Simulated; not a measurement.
# InSb: stackings

Aim: for InSb, find how other stackings of the layers compare in energy and gap. The parent is relaxed first.

Method: DFT PBE, scalar-relativistic, plane waves, PAW.

1 further run of the same task is left out (set aside as unsound or not needed).

**1. The starting structure**

Symmetry: P6_3mc, No. 186, hexagonal system. Conventional cell: a = 4.581 Å, b = 4.581 Å, c = 7.480 Å, α = 90.00°, β = 90.00°, γ = 120.00°. Around In (site symmetry 3m) lie 4 Sb at 2.81 Å. Sb (site symmetry 3m) is surrounded by 4 In at 2.81 Å.

Coordinates:

```xyz
4
Lattice="4.5808 0.0000 0.0000 -2.2904 3.9671 0.0000 0.0000 0.0000 7.4804" Properties=species:S:1:pos:R:3 pbc="T T T"
In    0.0000    0.0000    0.0000
Sb    0.0000    0.0000    2.8051
In    0.0000    2.6447    3.7402
Sb    0.0000    2.6447    6.5453
```

This is a trial structure built by rule; it need not be a known or stable form of this composition.

**2. Probe: one point at the start**

Contents of input.yaml:

```yaml
crystal:
  lattice:
    - [4.580779, 0.0, 0.0]
    - [-2.29039, 3.967071, 0.0]
    - [0.0, 0.0, 7.480381]
  atoms:
    - { symbol: In, position: [0.0, 0.0, 0.0] }
    - { symbol: Sb, position: [0.0, 0.0, 0.375] }
    - { symbol: In, position: [0.33333333, 0.66666667, 0.5] }
    - { symbol: Sb, position: [0.33333333, 0.66666667, 0.875] }
basis:
  ecutwfc: 420
kpoints:
  mp_grid: { grid: [6, 6, 4] }
hamiltonian:
  xc: pbe
scf:
  occupations: { method: gaussian, width: 0.1 }
output:
  forces: true
  stress: true
  eigenvalues: true
```

Launch:

```bash
> dft run input.yaml --threads 1 --pin off --max-ram 2560MiB --backend cpu --events-out ev --progress --plain --runs-dir out
```

Log, cut to the lines that bear on the results:

```text
[...]
SCF converged after 6 iterations
Free energy (F): -24165.019343 eV
[...]
E sigma→0 (E₀):  -24165.018851 eV
Entropy (-TS):   -0.000984 eV (-0.246 meV/atom)
Fermi energy:    7.458335 eV
[...]
--- Forces (eV/Å), atoms counted from 1 ---
  atom   1  In    -0.00000000     0.00000000    -0.00781286
  atom   2  Sb     0.00000000     0.00000000     0.00781726
  atom   3  In     0.00000000    -0.00000000    -0.00781286
  atom   4  Sb     0.00000000    -0.00000000     0.00781726
[...]
--- Stress (GPa, compression-positive) ---
        3.012737       0.000000       0.000000
        0.000000       3.012737       0.000000
        0.000000       0.000000       3.535491
  P = ⅓ Tr σ = 3.1870 GPa (31.870 kbar)
--- Band table (eV; the first three rows and the last of 21) ---
[...]
```

It took 8.2 s on 1 thread of Arm Neoverse V1, shared host; peak memory 0.36 GiB.

Read-out: pressure 3.2 GPa, largest force 0.01 eV/Å, gap on this mesh none (metal). The gap decides the next run's mesh: 12×12×6 points.

**3. The relaxation**

input.yaml, as its differences from that of step 2:

```diff
@@ -13,3 +13,3 @@
 kpoints:
-  mp_grid: { grid: [6, 6, 4] }
+  mp_grid: { grid: [12, 12, 6] }
 hamiltonian:
@@ -22 +22,6 @@
   eigenvalues: true
+relax:
+  adjacent_minimum: "off"
+  f_tol: 0.005
+  max_steps: 80
+  cell: { stress_tol: 0.05 }
```

Launch:

```bash
> dft run input.yaml --threads 1 --pin off --max-ram 2560MiB --backend cpu --events-out ev --progress --plain --runs-dir out
```

Log:

```text
Warning: RAYON_NUM_THREADS=1 ignored (pool sized by the plan → 1); use --threads N
Engine: dft, aarch64-unknown-linux-gnu
Pseudopotentials: kind: paw
Pseudopotential: In, paw, valence charge 13, recommended cutoff 420 eV (normal), In.paw
Pseudopotential: Sb, paw, valence charge 15, recommended cutoff 420 eV (normal), Sb.paw
Functional definition: PBE
  parameter kappa = 0.804
  parameter beta = 0.06672455060314922
  exchange = pbe_x(kappa = kappa, mu = beta*pi^2/3)
  correlation = pbe_c(beta = beta)
Crystal: 4 atoms, lattice volume = 135.936 Å³
Basis set: ecut = 420 eV, 2671 PW (Γ), exchange–correlation on 64×64×100 points (8 copies of the dense FFT grid, shifted against one another)
Bands: 34, of which v1, the nominal top of the filled ones, is band 28 counted from 1 (27 counted from 0)
Symmetry: 12 space group operations
Space group: P63mc (ITA 186), of the structure as read, at distance tolerance 5.1e-5 Å
k-points: 76 of 864 (time reversal used)
Non-local potential: In, projectors of the file, l = 0: 2, l = 1: 2, l = 2: 2, l = 3: 2
Non-local potential: Sb, projectors of the file, l = 0: 2, l = 1: 2, l = 2: 2, l = 3: 2
PAW form: soft (Blöchl's): semilocal exchange-correlation on the pseudo side does not see the compensation charge
PAW one-centre angular grid: In, 590 points (default); XC on 64 Gauss nodes
PAW one-centre angular grid: Sb, 590 points (default); XC on 64 Gauss nodes
Initial density: superposition of atomic densities (neutral atoms: chi_scale 0, normalization atom), corrected by the library's trained network
Initial wavefunctions: pseudopotential atomic-orbital guess
Functional: x = pbe(κ = 0.804, μ = 0.2195149727645171), c = pbe(β = 0.06672455060314922)
SCF iter   1: F=—  HF=-24165.046053 eV  |F-HF|=—  |Δ(HF+E_count)|=         —  Δρ=1.60e-3  dr2=8.01e-3  ethr=1.77e-3  ⟨swp⟩=6.6  Hψ=11089  notcnv=0
preconditioner: auto → Resta (q_TF=auto, 2.353 Å⁻¹)  ε∞=3.0  [insulator: Δε(μ)=0.244 eV  Ē_g=13.379 eV  σ=0.100 eV  W_gap=0.70  n_scr=34 (ndim 8)  ℏωp=19.1 eV  f_vac=0.104  D(μ)=0.05/eV (n_scr^D=0)  ε∞_Penn≈3.0]
SCF iter   2: F=—  HF=-24165.040392 eV  |F-HF|=—  |Δ(HF+E_count)|=   5.66e-3  Δρ=8.82e-4  dr2=1.98e-3  ethr=1.43e-5  ⟨swp⟩=2.0  Hψ=4530  notcnv=0
SCF iter   3: F=—  HF=-24165.040237 eV  |F-HF|=—  |Δ(HF+E_count)|=   1.55e-4  Δρ=3.32e-4  dr2=1.46e-4  ethr=3.54e-6  ⟨swp⟩=2.5  Hψ=4209  notcnv=0  defer=2
SCF iter   4: F=—  HF=-24165.040271 eV  |F-HF|=—  |Δ(HF+E_count)|=   3.36e-5  Δρ=1.42e-4  dr2=3.25e-5  ethr=2.61e-7  ⟨swp⟩=2.0  Hψ=3815  notcnv=0  defer=2
SCF iter   5: F=—  HF=-24165.040305 eV  |F-HF|=—  |Δ(HF+E_count)|=   3.45e-5  Δρ=4.93e-5  dr2=2.75e-6  ethr=5.81e-8  ⟨swp⟩=2.0  Hψ=3849  notcnv=0  defer=2
SCF iter   6: F=-24165.040306 eV  HF=-24165.040306 eV  |F-HF|=5.99e-8  |Δ(HF+E_count)|=   7.27e-7  Δρ=9.76e-6  dr2=9.78e-8  ethr=1.79e-10  ⟨swp⟩=8.1  Hψ=13028  notcnv=0
SCF 1 converged in 6 iterations: F = -24165.040306 eV  dr2 = 9.78e-8
relax step   1: F+E_penalty+E_count = -24165.04030576 eV  Δ(F+E_penalty+E_count) = +0.000e0 eV  max|allowed force component| = 1.748e-2 eV/Å  Δτ_max = 0.0000 Å  P = +3.126 GPa  Ω = 135.936 Å³  (6 SCF iters, dr2 threshold 1.00e-7 eV, accepted)
Crystal: 4 atoms, lattice volume = 153.301 Å³
Basis set: ecut = 420 eV, 2973 PW (Γ), exchange–correlation on 64×64×100 points (8 copies of the dense FFT grid, shifted against one another)
Initial density: handed on by an earlier stage of this run
Initial wavefunctions: those handed on with the density
iter 1 solved again at ethr=2.62e-5 eV; its pass at ethr=3.10e-3 eV (dr2=1.47e-2 eV) is discarded
SCF iter   1: F=—  HF=-24165.088843 eV  |F-HF|=—  |Δ(HF+E_count)|=         —  Δρ=2.83e-3  dr2=1.44e-2  ethr=2.62e-5  ⟨swp⟩=1.2  Hψ=14989  notcnv=0
preconditioner: auto → Resta (q_TF=auto, 2.307 Å⁻¹)  ε∞=2.9  [insulator: Δε(μ)=0.201 eV  Ē_g=12.942 eV  σ=0.100 eV  W_gap=0.72  n_scr=34 (ndim 8)  ℏωp=18.0 eV  f_vac=0.150  D(μ)=0.06/eV (n_scr^D=0)  ε∞_Penn≈2.9]
SCF iter   2: F=—  HF=-24165.090220 eV  |F-HF|=—  |Δ(HF+E_count)|=   1.38e-3  Δρ=1.72e-3  dr2=5.95e-3  ethr=2.57e-5  ⟨swp⟩=1.0  Hψ=2584  notcnv=0
SCF iter   3: F=—  HF=-24165.092347 eV  |F-HF|=—  |Δ(HF+E_count)|=   2.13e-3  Δρ=2.65e-4  dr2=1.72e-4  ethr=1.06e-5  ⟨swp⟩=2.0  Hψ=3193  notcnv=0
SCF iter   4: F=—  HF=-24165.092648 eV  |F-HF|=—  |Δ(HF+E_count)|=   3.01e-4  Δρ=1.14e-4  dr2=3.25e-5  ethr=3.08e-7  ⟨swp⟩=2.0  Hψ=3955  notcnv=0
SCF iter   5: F=—  HF=-24165.092700 eV  |F-HF|=—  |Δ(HF+E_count)|=   5.22e-5  Δρ=2.48e-5  dr2=1.44e-6  ethr=5.80e-8  ⟨swp⟩=2.0  Hψ=3955  notcnv=0
SCF iter   6: F=-24165.092708 eV  HF=-24165.092707 eV  |F-HF|=2.92e-7  |Δ(HF+E_count)|=   7.08e-6  Δρ=5.90e-6  dr2=7.18e-8  ethr=7.14e-10  ⟨swp⟩=7.9  Hψ=11501  notcnv=0
SCF 2 converged in 6 iterations: F = -24165.092708 eV  dr2 = 7.18e-8
relax step   2: F+E_penalty+E_count = -24165.09270760 eV  Δ(F+E_penalty+E_count) = -5.240e-2 eV  max|allowed force component| = 1.794e-2 eV/Å  Δτ_max = 0.0059 Å  P = -1.567 GPa  Ω = 153.301 Å³  energy of the carried Pulay correction = -3.454e-3 eV  (6 SCF iters, dr2 threshold 4.00e-7 eV, accepted)
Crystal: 4 atoms, lattice volume = 147.044 Å³
Basis set: ecut = 420 eV, 2875 PW (Γ), exchange–correlation on 64×64×100 points (8 copies of the dense FFT grid, shifted against one another)
iter 1 solved again at ethr=3.26e-6 eV; its pass at ethr=3.10e-3 eV (dr2=1.83e-3 eV) is discarded
SCF iter   1: F=—  HF=-24165.130426 eV  |F-HF|=—  |Δ(HF+E_count)|=         —  Δρ=9.84e-4  dr2=1.57e-3  ethr=3.26e-6  ⟨swp⟩=2.1  Hψ=14566  notcnv=0
preconditioner: auto → Resta (q_TF=auto, 2.323 Å⁻¹)  ε∞=3.0  [insulator: Δε(μ)=0.217 eV  Ē_g=13.077 eV  σ=0.100 eV  W_gap=0.72  n_scr=34 (ndim 8)  ℏωp=18.4 eV  f_vac=0.109  D(μ)=0.06/eV (n_scr^D=0)  ε∞_Penn≈3.0]
SCF iter   2: F=—  HF=-24165.130493 eV  |F-HF|=—  |Δ(HF+E_count)|=   6.69e-5  Δρ=5.91e-4  dr2=6.38e-4  ethr=2.80e-6  ⟨swp⟩=1.0  Hψ=2584  notcnv=0
SCF iter   3: F=—  HF=-24165.130629 eV  |F-HF|=—  |Δ(HF+E_count)|=   1.36e-4  Δρ=9.29e-5  dr2=1.70e-5  ethr=1.14e-6  ⟨swp⟩=2.0  Hψ=3193  notcnv=0
SCF iter   4: F=—  HF=-24165.130651 eV  |F-HF|=—  |Δ(HF+E_count)|=   2.21e-5  Δρ=3.89e-5  dr2=3.49e-6  ethr=3.04e-8  ⟨swp⟩=2.0  Hψ=3953  notcnv=0
SCF iter   5: F=-24165.130657 eV  HF=-24165.130656 eV  |F-HF|=5.86e-7  |Δ(HF+E_count)|=   4.85e-6  Δρ=8.48e-6  dr2=1.63e-7  ethr=7.14e-10  ⟨swp⟩=4.6  Hψ=11963  notcnv=0
SCF 3 converged in 5 iterations: F = -24165.130657 eV  dr2 = 1.63e-7
relax step   3: F+E_penalty+E_count = -24165.13065661 eV  Δ(F+E_penalty+E_count) = -3.795e-2 eV  max|allowed force component| = 9.577e-3 eV/Å  Δτ_max = 0.0039 Å  P = -0.237 GPa  Ω = 147.044 Å³  energy of the carried Pulay correction = -2.258e-3 eV  (5 SCF iters, dr2 threshold 4.00e-7 eV, accepted)
Crystal: 4 atoms, lattice volume = 146.145 Å³
Basis set: ecut = 420 eV, 2839 PW (Γ), exchange–correlation on 64×64×100 points (8 copies of the dense FFT grid, shifted against one another)
iter 1 solved again at ethr=2.66e-7 eV; its pass at ethr=3.10e-3 eV (dr2=1.49e-4 eV) is discarded
SCF iter   1: F=—  HF=-24165.131568 eV  |F-HF|=—  |Δ(HF+E_count)|=         —  Δρ=1.62e-4  dr2=4.04e-5  ethr=2.66e-7  ⟨swp⟩=3.0  Hψ=12949  notcnv=0
preconditioner: auto → Resta (q_TF=auto, 2.325 Å⁻¹)  ε∞=3.0  [insulator: Δε(μ)=0.228 eV  Ē_g=13.097 eV  σ=0.100 eV  W_gap=0.72  n_scr=34 (ndim 8)  ℏωp=18.4 eV  f_vac=0.113  D(μ)=0.05/eV (n_scr^D=0)  ε∞_Penn≈3.0]
SCF iter   2: F=—  HF=-24165.131561 eV  |F-HF|=—  |Δ(HF+E_count)|=   6.43e-6  Δρ=9.41e-5  dr2=1.62e-5  ethr=7.21e-8  ⟨swp⟩=1.0  Hψ=2584  notcnv=0
SCF iter   3: F=—  HF=-24165.131567 eV  |F-HF|=—  |Δ(HF+E_count)|=   5.37e-6  Δρ=1.82e-5  dr2=7.08e-7  ethr=2.90e-8  ⟨swp⟩=2.0  Hψ=3193  notcnv=0
SCF iter   4: F=-24165.131568 eV  HF=-24165.131568 eV  |F-HF|=2.44e-7  |Δ(HF+E_count)|=   8.02e-7  Δρ=6.56e-6  dr2=1.17e-7  ethr=3.29e-10  ⟨swp⟩=6.9  Hψ=10906  notcnv=0
SCF 4 converged in 4 iterations: F = -24165.131568 eV  dr2 = 1.17e-7
relax step   4: F+E_penalty+E_count = -24165.13156785 eV  Δ(F+E_penalty+E_count) = -9.112e-4 eV  max|allowed force component| = 5.286e-3 eV/Å  Δτ_max = 0.0014 Å  P = -0.019 GPa  Ω = 146.145 Å³  energy of the carried Pulay correction = -2.082e-3 eV  (4 SCF iters, dr2 threshold 1.84e-7 eV, accepted)
Crystal: 4 atoms, lattice volume = 146.073 Å³
iter 1 solved again at ethr=3.62e-9 eV; its pass at ethr=3.10e-3 eV (dr2=2.02e-6 eV) is discarded
SCF iter   1: F=—  HF=-24165.131601 eV  |F-HF|=—  |Δ(HF+E_count)|=         —  Δρ=3.46e-5  dr2=1.34e-6  ethr=3.62e-9  ⟨swp⟩=3.0  Hψ=13274  notcnv=0
preconditioner: auto → Resta (q_TF=auto, 2.325 Å⁻¹)  ε∞=3.0  [insulator: Δε(μ)=0.225 eV  Ē_g=13.099 eV  σ=0.100 eV  W_gap=0.72  n_scr=34 (ndim 8)  ℏωp=18.4 eV  f_vac=0.114  D(μ)=0.05/eV (n_scr^D=0)  ε∞_Penn≈3.0]
SCF iter   2: F=—  HF=-24165.131592 eV  |F-HF|=—  |Δ(HF+E_count)|=   8.62e-6  Δρ=1.77e-5  dr2=4.74e-7  ethr=2.39e-9  ⟨swp⟩=2.1  Hψ=3872  notcnv=0
SCF iter   3: F=—  HF=-24165.131592 eV  |F-HF|=—  |Δ(HF+E_count)|=   1.97e-7  Δρ=3.11e-6  dr2=2.87e-8  ethr=8.47e-10  ⟨swp⟩=2.0  Hψ=3193  notcnv=0
SCF iter   4: F=—  HF=-24165.131592 eV  |F-HF|=—  |Δ(HF+E_count)|=   4.61e-8  Δρ=1.17e-6  dr2=3.42e-9  ethr=5.13e-11  ⟨swp⟩=2.1  Hψ=3264  notcnv=0
SCF iter   5: F=-24165.131592 eV  HF=-24165.131592 eV  |F-HF|=2.04e-10  |Δ(HF+E_count)|=   8.79e-9  Δρ=2.83e-7  dr2=1.49e-10  ethr=3.12e-12  ⟨swp⟩=5.0  Hψ=9007  notcnv=0
SCF 5 converged in 5 iterations: F = -24165.131592 eV  dr2 = 1.49e-10
relax step   5: F+E_penalty+E_count = -24165.13159217 eV  Δ(F+E_penalty+E_count) = -2.432e-5 eV  max|allowed force component| = 1.062e-4 eV/Å  Δτ_max = 0.0006 Å  P = -0.001 GPa  Ω = 146.073 Å³  energy of the carried Pulay correction = -2.068e-3 eV  (5 SCF iters, dr2 threshold 1.75e-9 eV, accepted)
Basis set: ecut = 420 eV, 2839 PW (Γ), exchange–correlation on 64×64×108 points (8 copies of the dense FFT grid, shifted against one another)
Initial wavefunctions: pseudopotential atomic-orbital guess (no wavefunctions were taken with the density)
iter 1 solved again at ethr=4.37e-7 eV; its pass at ethr=3.10e-3 eV (dr2=2.45e-4 eV) is discarded
SCF iter   1: F=—  HF=-24165.133333 eV  |F-HF|=—  |Δ(HF+E_count)|=         —  Δρ=9.12e-5  dr2=2.27e-6  ethr=4.37e-7  ⟨swp⟩=3.0  Hψ=17242  notcnv=0
preconditioner: auto → Resta (q_TF=auto, 2.325 Å⁻¹)  ε∞=3.0  [insulator: Δε(μ)=0.226 eV  Ē_g=13.099 eV  σ=0.100 eV  W_gap=0.72  n_scr=34 (ndim 8)  ℏωp=18.4 eV  f_vac=0.114  D(μ)=0.05/eV (n_scr^D=0)  ε∞_Penn≈3.0]
SCF iter   2: F=—  HF=-24165.133333 eV  |F-HF|=—  |Δ(HF+E_count)|=   1.19e-7  Δρ=4.13e-5  dr2=4.35e-7  ethr=4.05e-9  ⟨swp⟩=2.2  Hψ=4223  notcnv=0
SCF iter   3: F=—  HF=-24165.133334 eV  |F-HF|=—  |Δ(HF+E_count)|=   1.52e-6  Δρ=1.06e-5  dr2=3.17e-8  ethr=7.76e-10  ⟨swp⟩=2.8  Hψ=4246  notcnv=0
SCF iter   4: F=—  HF=-24165.133334 eV  |F-HF|=—  |Δ(HF+E_count)|=   9.91e-8  Δρ=6.24e-7  dr2=2.91e-10  ethr=5.66e-11  ⟨swp⟩=3.0  Hψ=3972  notcnv=0
SCF iter   5: F=-24165.133334 eV  HF=-24165.133334 eV  |F-HF|=7.28e-12  |Δ(HF+E_count)|=  9.09e-11  Δρ=1.65e-7  dr2=2.96e-11  ethr=1.00e-12  ⟨swp⟩=5.7  Hψ=10473  notcnv=0
SCF 6 converged in 5 iterations: F = -24165.133334 eV  dr2 = 2.96e-11
relax step   6: F+E_penalty+E_count = -24165.13333441 eV  Δ(F+E_penalty+E_count) = -1.742e-3 eV  max|allowed force component| = 1.249e-4 eV/Å  Δτ_max = 0.0000 Å  P = -0.012 GPa  Ω = 146.073 Å³  stress off target by 1.32e-2 GPa  SCF on the basis re-selected at this cell (its energy is not comparable with the rows above)  (5 SCF iters)
basis re-selected at this cell: Δ(F+E_penalty+E_count) = -1.742e-3 eV, ΔP = -0.011 GPa vs the last step (what re-selecting the basis moved, of the pressure what is left beyond the Pulay correction that the steps carried, after the strain that the cell walked since its last selection, with what the two solves' SCF thresholds leave and, on support functions, any second-order correction that the steps lacked; it is no measure of the basis error at this ecutwfc). The dense FFT grid was sized anew with the basis: this SCF ran on 32×32×54 points, the steps before it on 32×32×50, so part of this shift can come from that change (see relax.cell in the input reference). This SCF's stress stands 1.32e-2 GPa from its target on what of the cell is left free (relax.cell.stress_tol is 5.00e-2 GPa) and its largest allowed force component is 1.25e-4 eV/Å (relax.f_tol is 5.00e-3 eV/Å): within both
SCF converged after 5 iterations
Free energy (F): -24165.133334 eV
Harris-Foulkes:  -24165.133334 eV  (|F-HF|=7.28e-12)
Internal energy: -24165.133060 eV  (E = F + TS)
E sigma→0 (E₀):  -24165.133197 eV
Entropy (-TS):   -0.000274 eV (-0.069 meV/atom)
Fermi energy:    6.605949 eV
--- Per-component energies (eV) ---
  E_band       = -562.338719
  E_kinetic    = 898.264576
  E_local      = -6592.010899  (includes V_loc(G=0)·N_el)
  E_nonlocal   = 1459.468396
  E_hartree    = 2830.144875
  E_xc         = -705.994277
  E_vxc        = -389.112283  (∫ρ·V_xc dr)
  E_paw        = -17462.379095  (= ΣΔE_a)
  E_vpaw       = -1599.238296  (= ΣTr[D̂ρ^β])
  E_aug_tail   = 0.000048  (compensation charges beyond the density's cutoff)
  E_ewald      = -4592.626685
  E_smearing   = -0.000274  (= −TS)
  E_closure    = 0.000000  (closes the sum)
  Σ components = -24165.133334   (vs F -24165.133334, Δ=0.00e0)
--- Forces (eV/Å), atoms counted from 1 ---
  atom   1  In     0.00000000    -0.00000000    -0.00012502
  atom   2  Sb     0.00000000    -0.00000000     0.00012484
  atom   3  In     0.00000000     0.00000000    -0.00012502
  atom   4  Sb    -0.00000000     0.00000000     0.00012484
  max |Σ_I F_I| component: 3.58e-7 eV/Å
--- Stress (GPa, compression-positive) ---
       -0.011149       0.000000       0.000000
        0.000000      -0.011149       0.000000
        0.000000       0.000000      -0.013211
  P = ⅓ Tr σ = -0.0118 GPa (-0.118 kbar)
--- Band table (eV; the first three rows and the last of 76) ---
  k-point 0: bands = ["-21.9599", "-21.9599", "-21.9581", "-21.9581", "-21.9580", "-21.9580", "-21.9467", "-21.9467", "-21.9458", "-21.9458", "-7.9957", "-7.9608", "-7.9599", "-7.9599", "-7.9493", "-7.9493", "-7.8990", "-7.8990", "-7.8923", "-7.8923", "-3.7863", "-2.6003", "1.2110", "5.5946", "5.5946", "5.9638", "6.4550", "6.5645", "6.5645", "6.7900", "9.3828", "9.3828", "9.6478", "10.8457"]
  k-point 1: bands = ["-21.9599", "-21.9599", "-21.9581", "-21.9581", "-21.9580", "-21.9580", "-21.9466", "-21.9466", "-21.9459", "-21.9459", "-7.9934", "-7.9632", "-7.9593", "-7.9593", "-7.9501", "-7.9501", "-7.8985", "-7.8985", "-7.8926", "-7.8926", "-3.7298", "-2.7204", "1.4511", "5.0880", "5.6456", "5.6456", "6.4777", "6.4777", "6.8549", "7.1506", "9.4740", "9.4740", "9.6137", "10.7155"]
  k-point 2: bands = ["-21.9599", "-21.9599", "-21.9581", "-21.9581", "-21.9580", "-21.9580", "-21.9465", "-21.9465", "-21.9460", "-21.9460", "-7.9870", "-7.9695", "-7.9575", "-7.9575", "-7.9523", "-7.9523", "-7.8971", "-7.8971", "-7.8937", "-7.8937", "-3.5650", "-3.0000", "2.0860", "3.9993", "5.7920", "5.7920", "6.2641", "6.2641", "7.0411", "7.4853", "9.7146", "9.7146", "9.9960", "10.4056"]
  k-point 75: bands = ["-21.9593", "-21.9593", "-21.9578", "-21.9578", "-21.9577", "-21.9577", "-21.9459", "-21.9459", "-21.9458", "-21.9458", "-8.0091", "-8.0091", "-7.9385", "-7.9385", "-7.9370", "-7.9370", "-7.8977", "-7.8977", "-7.8975", "-7.8975", "-2.1861", "-2.1861", "1.0262", "1.0262", "3.7734", "3.7734", "5.2075", "5.2075", "8.0599", "8.0599", "10.5742", "10.5742", "11.3061", "11.3061"]
--- Relaxed structure (5 steps of the walk, 5 accepted, 1 SCFs on fresh bases) ---
  F+E_penalty+E_count = -24165.13333441 eV   max|allowed force component| = 1.249e-4 eV/Å   (the final SCF, on the basis selected at the relaxed cell)
  cell:  # Å, volume = 146.0733 Å³
    - [4.679929654598058, 2.949234878433158e-7, 0.0]
    - [-2.3399650827102616, 4.052937821344307, 0.0]
    - [0.0, 5.837299225590013e-36, 7.701255491073407]
  atoms:
    - { symbol: In, position: [3.2381505022763835e-17, -2.3129646415289146e-17, 0.00038470034299457206] }
    - { symbol: Sb, position: [3.2381505022763835e-17, -2.3129646415289146e-17, 0.37461529965700535] }
    - { symbol: In, position: [0.33333333333333326, 0.6666666666666665, 0.5003847003429945] }
    - { symbol: Sb, position: [0.33333333333333326, 0.6666666666666665, 0.8746152996570054] }
```

Run time: 3.5 min. Hardware: 1 thread of Arm Neoverse V1, shared host; peak memory 0.56 GiB.

Relaxation path:

```
step  energy from step 1 (eV/cell)  largest force component (eV/Å)  pressure (GPa)  volume (Å³)
   1                        0.0000                          0.0175            3.13       135.94
   2                       -0.0524                          0.0179           -1.57       153.30
   3                       -0.0904                          0.0096           -0.24       147.04
   4                       -0.0913                          0.0053           -0.02       146.14
   5                       -0.0913                          0.0001            0.00       146.07
   6                       -0.0930                          0.0001           -0.01       146.07
```

Step 1 is the start. Step 6 repeats the geometry before it on a plane-wave basis chosen anew for that cell, so its energy need not be comparable with the rows above.

|  | before | after | change |
| --- | --- | --- | --- |
| a (Å) | 4.581 | 4.680 | +2.2 % |
| b (Å) | 4.581 | 4.680 | +2.2 % |
| c (Å) | 7.480 | 7.701 | +3.0 % |
| volume (Å³/atom) | 33.98 | 36.52 | +7.5 % |
| shortest distance (Å) | 2.805 | 2.870 | +2.3 % |
| space group (0.01 Å) | P6_3mc | P6_3mc | same |

Forces and stress were held to the start's 12 operations: a distortion of lower symmetry was not tested.

(Continued in part 2 of 4.)
